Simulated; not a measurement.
**B2W: what a guessed cell relaxes into**

Where does this trial cell of B2W go when cell and atoms are let free?

Method: DFT PBE, scalar-relativistic, plane waves, PAW.

### Step 1. The structure to begin with

The structure is tetragonal, space group P4mm (No. 99). The conventional cell has a = 3.415 Å, b = 3.415 Å, c = 5.592 Å, α = 90.00°, β = 90.00°, γ = 90.00°. B (site symmetry m) is surrounded by 2 B at 1.22 Å. Around W (site symmetry 4mm) lie 4 B at 1.91 Å. W (site symmetry 4mm) has 4 B at 1.98 Å as nearest neighbours.

As a file:

```xyz
6
Lattice="3.4150 0.0000 0.0000 0.0000 3.4150 0.0000 0.0000 0.0000 5.5923" Properties=species:S:1:pos:R:3 pbc="T T T"
B     0.6101    0.6101    1.7699
B     2.8049    2.8049    1.7699
B     2.8049    0.6101    1.7699
B     0.6101    2.8049    1.7699
W     1.7075    1.7075    2.8810
W     0.0000    0.0000    5.5779
```

A structure generator made this guess: random cell by space group and Wyckoff sites (P4mm, No. 99). The dimensions are guesses.

### Step 2. A first look at the guess

The input, input.yaml:

```yaml
crystal:
  lattice:
    - [3.41495694, 0.0, 0.0]
    - [0.0, 3.41495694, 0.0]
    - [0.0, 0.0, 5.5923332]
  atoms:
    - { symbol: B, position: [0.1786444, 0.1786444, 0.3164825] }
    - { symbol: B, position: [0.8213556, 0.8213556, 0.3164825] }
    - { symbol: B, position: [0.8213556, 0.1786444, 0.3164825] }
    - { symbol: B, position: [0.1786444, 0.8213556, 0.3164825] }
    - { symbol: W, position: [0.5, 0.5, 0.51517454] }
    - { symbol: W, position: [0.0, 0.0, 0.99741663] }
basis:
  ecutwfc: 420
kpoints:
  mp_grid: { grid: [6, 6, 4] }
hamiltonian:
  xc: pbe
scf:
  occupations: { method: gaussian, width: 0.1 }
  lower_state_search: "off"
output:
  forces: true
  stress: true
  eigenvalues: true
```

Run with:

```
$ dft run input.yaml --threads 1 --pin off --max-ram 2560MiB --backend cpu --events-out ev --progress --plain --runs-dir out
```

The program printed, shortened:

```text
[...]
SCF converged after 7 iterations
Free energy (F): -21366.481375 eV
[...]
E sigma→0 (E₀):  -21366.472134 eV
Entropy (-TS):   -0.018483 eV (-3.080 meV/atom)
Fermi energy:    14.140013 eV
[...]
--- Forces (eV/Å), atoms counted from 1 ---
  atom   1  B     18.29969093    18.29969093    -1.06530853
  atom   2  B    -18.29969093   -18.29969093    -1.06530853
  atom   3  B    -18.29969093    18.29969093    -1.06530853
  atom   4  B     18.29969093   -18.29969093    -1.06530853
  atom   5  W      0.00000000     0.00000000    13.16630274
  atom   6  W     -0.00000000    -0.00000000    -8.90573432
[...]
--- Stress (GPa, compression-positive) ---
      156.404452       0.000000       0.000000
        0.000000     156.404452       0.000000
        0.000000       0.000000      58.245054
  P = ⅓ Tr σ = 123.6847 GPa (1236.847 kbar)
--- Band table (eV; the first three rows and the last of 30) ---
  k-point 0: bands = ["-59.9090", "-58.9316", "-24.6390", "-24.0924", "-24.0924", "-23.4889", "-23.4889", "-23.3706", "-2.2442", "5.2028", "5.7267", "5.7969", "9.1909", "9.1909", "11.2103", "12.2655", "12.2655", "12.6586", "12.9700", "13.1395", "14.4081", "14.4081", "15.0304", "15.2743", [...]
[...]
```

Run time: 4.8 s. Hardware: 1 thread of Intel Xeon Platinum 8259CL at 2.50GHz (Skylake/Cascade Lake), shared host; peak memory 0.37 GiB.

The probe gives pressure 123.7 GPa, largest force 25.90 eV/Å, gap on this mesh none (metal). A cheap, loose relaxation comes first.

(Part 1 of 3 ends here.)
